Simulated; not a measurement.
# ScTiSe4: one candidate of a structure search, part 2 of 3

Aim: relax a trial structure of ScTiSe4 and see where it ends.

DFT PBE, scalar-relativistic, plane waves, PAW. The steps go on from the part before.

## 4. Coarse relaxation, continued

The end of the coarse run is made exact in the group found at a tolerance of 0.06 Å and reduced to its primitive cell.

Contents of input.yaml:

```yaml
crystal:
  lattice:
    - [4.7284271131, 0.0, 0.0]
    - [-2.3642135566, 4.0949379999, 0.0]
    - [0.0, 0.0, 6.2616708443]
  atoms:
    - { symbol: Sc, position: [0.0, 0.0, 0.5] }
    - { symbol: Ti, position: [0.0, 0.0, 0.0], spin: 0.89 }
    - { symbol: Se, position: [0.3333333333, 0.6666666667, 0.2428647948] }
    - { symbol: Se, position: [0.3333333333, 0.6666666667, 0.7571352052] }
    - { symbol: Se, position: [0.6666666667, 0.3333333333, 0.7571352052] }
    - { symbol: Se, position: [0.6666666667, 0.3333333333, 0.2428647948] }
basis:
  ecutwfc: 420
kpoints:
  mp_grid: { grid: [6, 6, 4] }
hamiltonian:
  xc: pbe
scf:
  occupations: { method: gaussian, width: 0.1 }
  lower_state_search: "off"
output:
  forces: true
  stress: true
  eigenvalues: true
  populations: true
magnetization:
  spin_polarized: true
relax:
  adjacent_minimum: "off"
  f_tol: 0.04
  max_steps: 70
  cell: { stress_tol: 0.4 }
```

Command:

```bash
$ dft run input.yaml --threads 1 --pin off --max-ram 2560MiB --backend cpu --events-out ev --progress --plain --runs-dir out
```

Standard output (excerpt; [...] marks lines left out):

```text
[...]
relax step   5: F+E_penalty+E_count = -26513.02186113 eV  Δ(F+E_penalty+E_count) = -8.045e-5 eV  max|allowed force component| = 1.191e-2 eV/Å  Δτ_max = 0.0000 Å  P = +0.021 GPa  Ω = 122.258 Å³  stress off target by 1.32e-1 GPa  SCF on the basis re-selected at this cell (its energy is not [...]
SCF converged after 5 iterations
Magnetization: 0.9592 μB (43.9796 up, 43.0204 down)
[...]
    - { symbol: Se, position: [0.6666666666666667, 0.3333333333333333, 0.7580576250157653] }
    - { symbol: Se, position: [0.6666666666666667, 0.3333333333333333, 0.2419423749842347] }
--- Löwdin populations: 6 sites ---
  site symbol       q [e]    m [muB]
     0     Sc     10.2711     0.0075
     1     Ti     11.3267     1.0651
     2     Se     16.2452    -0.0324
     3     Se     16.2452    -0.0324
     4     Se     16.2452    -0.0324
     5     Se     16.2452    -0.0324
  spilling = 0.004842 (of n_electrons = 87.000000)
```

Wall time 3.7 min (1 thread of Intel Xeon at 2.50GHz (Skylake/Cascade Lake), shared host); peak memory 0.6 GiB.

By site:

| atom | moment in the atom's sphere (μB) | Löwdin electrons |
| --- | --- | --- |
| Sc1 | 0.01 | 10.27 |
| Ti2 | 0.91 | 11.33 |
| Se3 | -0.02 | 16.25 |
| Se4 | -0.02 | 16.25 |
| Se5 | -0.02 | 16.25 |
| Se6 | -0.02 | 16.25 |

The Löwdin counts miss 0.42 of the 87 electrons, which the atomic orbitals do not span, so they are no charges.

## 5. Full relaxation

The end of the coarse run is made exact in the group found at a tolerance of 0.06 Å and reduced to its primitive cell.

Contents of input.yaml:

```yaml
crystal:
  lattice:
    - [4.7106462902, 0.0, 0.0]
    - [-2.3553231451, 4.0795393555, 0.0]
    - [0.0, 0.0, 6.3618614601]
  atoms:
    - { symbol: Sc, position: [0.0, 0.0, 0.5] }
    - { symbol: Ti, position: [0.0, 0.0, 0.0], spin: 1.0 }
    - { symbol: Se, position: [0.3333333333, 0.6666666667, 0.241942375] }
    - { symbol: Se, position: [0.3333333333, 0.6666666667, 0.758057625] }
    - { symbol: Se, position: [0.6666666667, 0.3333333333, 0.758057625] }
    - { symbol: Se, position: [0.6666666667, 0.3333333333, 0.241942375] }
basis:
  ecutwfc: 420
kpoints:
  mp_grid: { grid: [12, 12, 6] }
hamiltonian:
  xc: pbe
scf:
  occupations: { method: gaussian, width: 0.1 }
output:
  forces: true
  stress: true
  eigenvalues: true
  populations: true
magnetization:
  spin_polarized: true
relax:
  adjacent_minimum: "off"
  f_tol: 0.01
  max_steps: 80
  cell: { stress_tol: 0.05 }
```

Command:

```bash
$ dft run input.yaml --threads 1 --pin off --max-ram 2560MiB --backend cpu --events-out ev --progress --plain --runs-dir out
```

Standard output:

```text
Warning: RAYON_NUM_THREADS=1 ignored (pool sized by the plan → 1); use --threads N
[... 10 set-up lines as earlier in the session ...]
Crystal: 6 atoms, lattice volume = 122.258 Å³
Basis set: ecut = 420 eV, 2391 PW (Γ), exchange–correlation on 64×64×90 points (8 copies of the dense FFT grid, shifted against one another)
Bands: 53, of which v1, the nominal top of the filled ones, is band 44 counted from 1 (43 counted from 0)
[... 1 set-up line as earlier in the session ...]
Space group: P6/mmm (ITA 191), of the structure as read, at distance tolerance 5.0e-5 Å
Magnetic group: BNS 191.233 (UNI 1463), of the structure as read, at distance tolerance 5.0e-5 Å
k-points: 76 of 864
[... 8 set-up lines as earlier in the session ...]
Starting moments: Σ|m| = 1 μB on 1 of 6 sites
[... 2 set-up lines as earlier in the session ...]
SCF iter   1: F=—  HF=-26515.205870 eV  |F-HF|=—  |Δ(HF+E_count)|=         —  Δρ=4.81e-2 (↑4.28e-2 ↓4.81e-2)  dr2=2.59e1  dr2_m=2.66e-2  M=0.619 μB ∫|m|=1.196 μB  β_m=0.30  ethr=3.10e-3  ⟨swp⟩=5.9  Hψ=24782  notcnv=0
Mixer restart at iter 1: flushing history
preconditioner: auto → Kerker (q_TF=auto, 2.578 Å⁻¹)  [metal: Δε(μ)=0.005 eV  Ē_g=6.531 eV  σ=0.100 eV  W_gap=0.03  n_scr=34 (ndim 8)  ℏωp=18.7 eV  f_vac=0.000  D(μ)=5.39/eV (n_scr^D=40)]
spin=Collinear: Kerker preconditioning applied to the charge; magnetization (m = ρ↑ − ρ↓) channel mixes plain (no charge-response kernel on spin).
SCF iter   2: F=—  HF=-26513.306271 eV  |F-HF|=—  |Δ(HF+E_count)|=    1.90e0  Δρ=1.89e-2 (↑1.89e-2 ↓1.67e-2)  dr2=2.45e0  dr2_m=1.79e-2  M=0.749 μB ∫|m|=1.128 μB  β_m=0.31  ethr=3.10e-3  ⟨swp⟩=2.7  Hψ=16456  notcnv=0  defer=389
SCF iter   3: F=—  HF=-26513.282101 eV  |F-HF|=—  |Δ(HF+E_count)|=   2.42e-2  Δρ=1.37e-2 (↑1.37e-2 ↓1.21e-2)  dr2=1.30e0  dr2_m=1.18e-2  M=0.751 μB ∫|m|=1.123 μB  β_m=0.66  ethr=2.82e-3  ⟨swp⟩=2.0  Hψ=9355  notcnv=0  defer=397
SCF iter   4: F=—  HF=-26512.981549 eV  |F-HF|=—  |Δ(HF+E_count)|=   3.01e-1  Δρ=3.34e-3 (↑3.34e-3 ↓2.84e-3)  dr2=4.26e-2  dr2_m=1.17e-3  M=0.799 μB ∫|m|=1.101 μB  β_m=0.80  ethr=1.49e-3  ⟨swp⟩=2.7  Hψ=12910  notcnv=0  defer=340
SCF iter   5: F=—  HF=-26513.011839 eV  |F-HF|=—  |Δ(HF+E_count)|=         —  Δρ=1.48e-3 (↑1.48e-3 ↓1.30e-3)  dr2=1.62e-2  dr2_m=3.77e-4  M=0.833 μB ∫|m|=1.084 μB  β_m=0.80  ethr=4.89e-5  ⟨swp⟩=2.1  Hψ=15203  notcnv=0  defer=326
Mixer restart at iter 5: flushing history
SCF iter   6: F=—  HF=-26513.011522 eV  |F-HF|=—  |Δ(HF+E_count)|=   3.17e-4  Δρ=1.15e-3 (↑1.15e-3 ↓8.86e-4)  dr2=2.15e-3  dr2_m=5.79e-4  M=0.866 μB ∫|m|=1.104 μB  β_m=0.80  ethr=1.86e-5  ⟨swp⟩=2.0  Hψ=12887  notcnv=0  defer=326
SCF iter   7: F=—  HF=-26513.012233 eV  |F-HF|=—  |Δ(HF+E_count)|=   7.11e-4  Δρ=3.95e-4 (↑3.95e-4 ↓3.53e-4)  dr2=4.73e-4  dr2_m=7.60e-5  M=0.873 μB ∫|m|=1.107 μB  β_m=0.90  ethr=2.47e-6  ⟨swp⟩=2.0  Hψ=15720  notcnv=0  defer=325
SCF iter   8: F=—  HF=-26513.012496 eV  |F-HF|=—  |Δ(HF+E_count)|=   2.63e-4  Δρ=3.62e-4 (↑3.30e-4 ↓3.62e-4)  dr2=5.23e-4  dr2_m=6.53e-5  M=0.888 μB ∫|m|=1.120 μB  β_m=0.93  ethr=5.43e-7  ⟨swp⟩=2.0  Hψ=14507  notcnv=0  defer=325
SCF iter   9: F=—  HF=-26513.012483 eV  |F-HF|=—  |Δ(HF+E_count)|=   1.27e-5  Δρ=1.29e-4 (↑1.29e-4 ↓8.89e-5)  dr2=4.04e-5  dr2_m=6.47e-6  M=0.891 μB ∫|m|=1.123 μB  β_m=0.87  ethr=5.43e-7  ⟨swp⟩=2.0  Hψ=11744  notcnv=0  defer=325
SCF iter  10: F=—  HF=-26513.012481 eV  |F-HF|=—  |Δ(HF+E_count)|=   1.93e-6  Δρ=7.60e-5 (↑7.60e-5 ↓5.81e-5)  dr2=4.35e-5  dr2_m=4.99e-7  M=0.894 μB ∫|m|=1.125 μB  β_m=0.94  ethr=4.64e-8  ⟨swp⟩=2.0  Hψ=14733  notcnv=0  defer=325
SCF iter  11: F=—  HF=-26513.012483 eV  |F-HF|=—  |Δ(HF+E_count)|=   2.02e-6  Δρ=1.77e-5 (↑1.34e-5 ↓1.77e-5)  dr2=2.25e-6  dr2_m=4.50e-8  M=0.895 μB ∫|m|=1.126 μB  β_m=0.97  ethr=4.64e-8  ⟨swp⟩=2.0  Hψ=9179  notcnv=0  defer=325
SCF iter  12: F=—  HF=-26513.012483 eV  |F-HF|=—  |Δ(HF+E_count)|=   5.35e-9  Δρ=1.64e-5 (↑1.64e-5 ↓6.37e-6)  dr2=8.48e-7  dr2_m=4.24e-8  M=0.895 μB ∫|m|=1.127 μB  β_m=0.81  ethr=2.58e-9  ⟨swp⟩=2.1  Hψ=14153  notcnv=0  defer=325
SCF iter  13: F=—  HF=-26513.012483 eV  |F-HF|=—  |Δ(HF+E_count)|=   6.76e-8  Δρ=4.29e-6 (↑4.29e-6 ↓2.52e-6)  dr2=7.62e-8  dr2_m=2.15e-9  M=0.895 μB ∫|m|=1.127 μB  β_m=0.91  ethr=9.74e-10  ⟨swp⟩=2.0  Hψ=11498  notcnv=0  defer=325
SCF iter  14: F=—  HF=-26513.012483 eV  |F-HF|=—  |Δ(HF+E_count)|=   3.91e-9  Δρ=7.74e-7 (↑5.45e-7 ↓7.74e-7)  dr2=4.09e-9  dr2_m=1.18e-10  M=0.895 μB ∫|m|=1.127 μB  β_m=0.95  ethr=8.76e-11  ⟨swp⟩=2.0  Hψ=14400  notcnv=0  defer=325
SCF iter  15: F=-26513.012483 eV  HF=-26513.012483 eV  |F-HF|=6.55e-10  |Δ(HF+E_count)|=  2.98e-10  Δρ=3.38e-7 (↑3.38e-7 ↓1.53e-7)  dr2=7.62e-10  dr2_m=1.78e-11  M=0.895 μB ∫|m|=1.127 μB  ethr=4.70e-12  ⟨swp⟩=7.0  Hψ=25227  notcnv=0
SCF 1 converged in 15 iterations: F = -26513.012483 eV  dr2 = 7.62e-10
relax step   1: F+E_penalty+E_count = -26513.01248301 eV  Δ(F+E_penalty+E_count) = +0.000e0 eV  max|allowed force component| = 1.554e-2 eV/Å  Δτ_max = 0.0000 Å  P = -0.004 GPa  Ω = 122.258 Å³  (15 SCF iters, dr2 threshold 1.00e-7 eV, accepted)
[... 18 lines left out ...]
relax step   2: F+E_penalty+E_count = -26513.01240927 eV  Δ(F+E_penalty+E_count) = +7.374e-5 eV  max|allowed force component| = 4.160e-2 eV/Å  Δτ_max = 0.0101 Å  P = -0.028 GPa  Ω = 122.497 Å³  energy of the carried Pulay correction = -2.168e-5 eV  (10 SCF iters, dr2 threshold 1.95e-7 eV, rejected (line search))
[... 19 lines left out ...]
relax step   3: F+E_penalty+E_count = -26513.01304311 eV  Δ(F+E_penalty+E_count) = -5.601e-4 eV  max|allowed force component| = 1.485e-3 eV/Å  Δτ_max = 0.0025 Å  P = -0.010 GPa  Ω = 122.362 Å³  energy of the carried Pulay correction = -9.431e-6 eV  (13 SCF iters, accepted)
[... 14 lines left out ...]
relax step   4: F+E_penalty+E_count = -26513.01309802 eV  Δ(F+E_penalty+E_count) = -5.491e-5 eV  max|allowed force component| = 3.228e-3 eV/Å  Δτ_max = 0.0003 Å  P = +0.006 GPa  Ω = 122.394 Å³  energy of the carried Pulay correction = -1.235e-5 eV  (9 SCF iters, dr2 threshold 2.09e-8 eV, accepted)
[... 13 lines left out ...]
relax step   5: F+E_penalty+E_count = -26513.01310580 eV  Δ(F+E_penalty+E_count) = -7.780e-6 eV  max|allowed force component| = 3.213e-3 eV/Å  Δτ_max = 0.0000 Å  P = +0.006 GPa  Ω = 122.394 Å³  stress off target by 2.09e-2 GPa  SCF on the basis re-selected at this cell (its energy is not comparable with the rows above)  (8 SCF iters)
basis re-selected at this cell: Δ(F+E_penalty+E_count) = -7.780e-6 eV, ΔP = +0.000 GPa vs the last step (what re-selecting the basis moved, of the pressure what is left beyond the Pulay correction that the steps carried, after the strain that the cell walked since its last selection, with what the two solves' SCF thresholds leave and, on support functions, any second-order correction that the steps lacked; it is no measure of the basis error at this ecutwfc). This SCF's stress stands 2.09e-2 GPa from its target on what of the cell is left free (relax.cell.stress_tol is 5.00e-2 GPa) and its largest allowed force component is 3.21e-3 eV/Å (relax.f_tol is 1.00e-2 eV/Å): within both
SCF converged after 8 iterations
Magnetization: 0.9315 μB (43.9657 up, 43.0343 down)
Absolute magnetization: 1.1478 μB (∫|ρ↑−ρ↓|, with the PAW one-centre terms)
Spin contamination: 0.0716 ħ² per cell (⟨S²⟩ above its minimum at these occupations)
Per-site moments (μB) at R_I (Å): [(-0.0015023244650998122, 1.3109243380089513), (0.8754364852893102, 1.2884816820418532), (-0.016498265934480946, 1.1202704592797208), (-0.016498265934480946, 1.1202704592797208), (-0.01649826593448059, 1.1202704592797208), (-0.01649826593448059, 1.1202704592797208)]
Free energy (F): -26513.013106 eV
Harris-Foulkes:  -26513.013106 eV  (|F-HF|=3.64e-12)
Internal energy: -26512.994694 eV  (E = F + TS)
E sigma→0 (E₀):  -26513.003900 eV
Entropy (-TS):   -0.018412 eV (-3.069 meV/atom)
Fermi energy:    11.900558 eV
--- Per-component energies (eV) ---
  E_band       = -1679.038118
  E_kinetic    = 1004.051480
  E_local      = -10343.659255  (includes V_loc(G=0)·N_el)
  E_nonlocal   = -2285.246154
  E_hartree    = 5003.039183
  E_xc         = -619.149237
  E_vxc        = -644.514901  (∫ρ·V_xc dr)
  E_paw        = -9650.480687  (= ΣΔE_a)
  E_vpaw       = 584.254546  (= ΣTr[D̂ρ^β])
  E_aug_tail   = -0.002199  (compensation charges beyond the density's cutoff)
  E_ewald      = -9621.547825
  E_smearing   = -0.018412  (= −TS)
  E_closure    = 0.000000  (closes the sum)
  Σ components = -26513.013106   (vs F -26513.013106, Δ=0.00e0)
--- Forces (eV/Å), atoms counted from 1 ---
  atom   1  Sc     0.00000000     0.00000000     0.00000000
  atom   2  Ti    -0.00000000     0.00000000     0.00000000
  atom   3  Se    -0.00000000    -0.00000000    -0.00321265
  atom   4  Se    -0.00000000    -0.00000000     0.00321265
  atom   5  Se     0.00000000     0.00000000     0.00321265
  atom   6  Se     0.00000000     0.00000000    -0.00321265
  max |Σ_I F_I| component: 9.25e-18 eV/Å
--- Stress (GPa, compression-positive) ---
        0.019842       0.000000      -0.000000
        0.000000       0.019842      -0.000000
       -0.000000      -0.000000      -0.020865
  P = ⅓ Tr σ = 0.0063 GPa (0.063 kbar)
--- Band table (eV; the first three rows and the last of 152) ---
  k-point 0 ↑: bands = ["-46.1842", "-38.7708", "-36.5042", "-36.5042", "-36.5041", "-36.5041", "-36.4903", "-36.4903", "-36.4902", "-36.4902", "-36.4416", "-36.4416", "-36.4398", "-36.4398", "-36.4341", "-36.4341", "-36.4326", "-36.4326", "-36.4271", "-36.4209", "-36.4112", "-36.4049", "-22.4863", "-22.4863", "-22.3469", "-17.3922", "-17.3922", "-17.3227", "-3.9744", "-2.8002", "0.2993", "1.3394", "4.8731", "6.0689", "6.0689", "7.4285", "7.4285", "9.2291", "9.3904", "9.3904", "9.8075", "9.8075", "10.3211", "10.6890", "11.6340", "11.6340", "13.1088", "13.1088", "13.4385", "13.4637", "13.4637", "13.7772", "14.0877"]
[... 3 lines left out ...]
--- Relaxed structure (4 steps of the walk, 3 accepted, 1 SCFs on fresh bases) ---
  F+E_penalty+E_count = -26513.01310580 eV   max|allowed force component| = 3.213e-3 eV/Å   (the final SCF, on the basis selected at the relaxed cell)
  cell:  # Å, volume = 122.3938 Å³
    - [4.703916008947873, 6.093139431638632e-35, 6.093139431638632e-35]
    - [-2.3519580044739365, 4.073710761017167, 1.926573609677378e-19]
    - [8.228957670217749e-35, 3.004406460950968e-19, 6.387187668412918]
  atoms:
    - { symbol: Sc, position: [6.018531076210112e-36, 6.018531076210112e-36, 0.5] }
    - { symbol: Ti, position: [1.9424243767137188e-36, 9.835311541656586e-37, 0.0] }
    - { symbol: Se, position: [0.3333333333333333, 0.6666666666666666, 0.24159609541220037] }
    - { symbol: Se, position: [0.3333333333333333, 0.6666666666666666, 0.7584039045877995] }
    - { symbol: Se, position: [0.6666666666666666, 0.3333333333333333, 0.7584039045877995] }
    - { symbol: Se, position: [0.6666666666666666, 0.3333333333333333, 0.24159609541220037] }
--- Löwdin populations: 6 sites ---
  site symbol       q [e]    m [muB]
     0     Sc     10.2687    -0.0097
     1     Ti     11.3240     1.0249
     2     Se     16.2463    -0.0247
     3     Se     16.2463    -0.0247
     4     Se     16.2463    -0.0247
     5     Se     16.2463    -0.0247
  spilling = 0.004849 (of n_electrons = 87.000000)
```

Run time: 12 min. Hardware: 1 thread of Intel Xeon at 2.50GHz (Skylake/Cascade Lake), shared host; peak memory 0.96 GiB.

The steps of the relaxation:

| step | energy from step 1 (eV/cell) | largest force component (eV/Å) | pressure (GPa) | volume (Å³) |
| --- | --- | --- | --- | --- |
| 1 | 0.0000 | 0.0155 | 0.00 | 122.26 |
| 2 | 0.0001 | 0.0416 | -0.03 | 122.50 |
| 3 | -0.0006 | 0.0015 | -0.01 | 122.36 |
| 4 | -0.0006 | 0.0032 | 0.01 | 122.39 |
| 5 | -0.0006 | 0.0032 | 0.01 | 122.39 |

Step 1 is the start. Step 5 repeats the geometry before it on a plane-wave basis chosen anew for that cell, so its energy need not be comparable with the rows above. Step 2 was tried and not accepted.

|  | before | after | change |
| --- | --- | --- | --- |
| a (Å) | 4.711 | 4.704 | -0.1 % |
| b (Å) | 4.711 | 4.704 | -0.1 % |
| c (Å) | 6.362 | 6.387 | +0.4 % |
| volume (Å³/atom) | 20.38 | 20.40 | +0.1 % |
| shortest distance (Å) | 2.720 | 2.716 | -0.1 % |
| space group (0.01 Å) | P6/mmm | P6/mmm | same |

Forces and stress were held to the start's 24 operations: a distortion of lower symmetry was not tested.

By site:

| atom | moment in the atom's sphere (μB) | Löwdin electrons |
| --- | --- | --- |
| Sc1 | 0.00 | 10.27 |
| Ti2 | 0.88 | 11.32 |
| Se3 | -0.02 | 16.25 |
| Se4 | -0.02 | 16.25 |
| Se5 | -0.02 | 16.25 |
| Se6 | -0.02 | 16.25 |

The Löwdin counts miss 0.42 of the 87 electrons, which the atomic orbitals do not span, so they are no charges.

(Continued in part 3 of 3.)
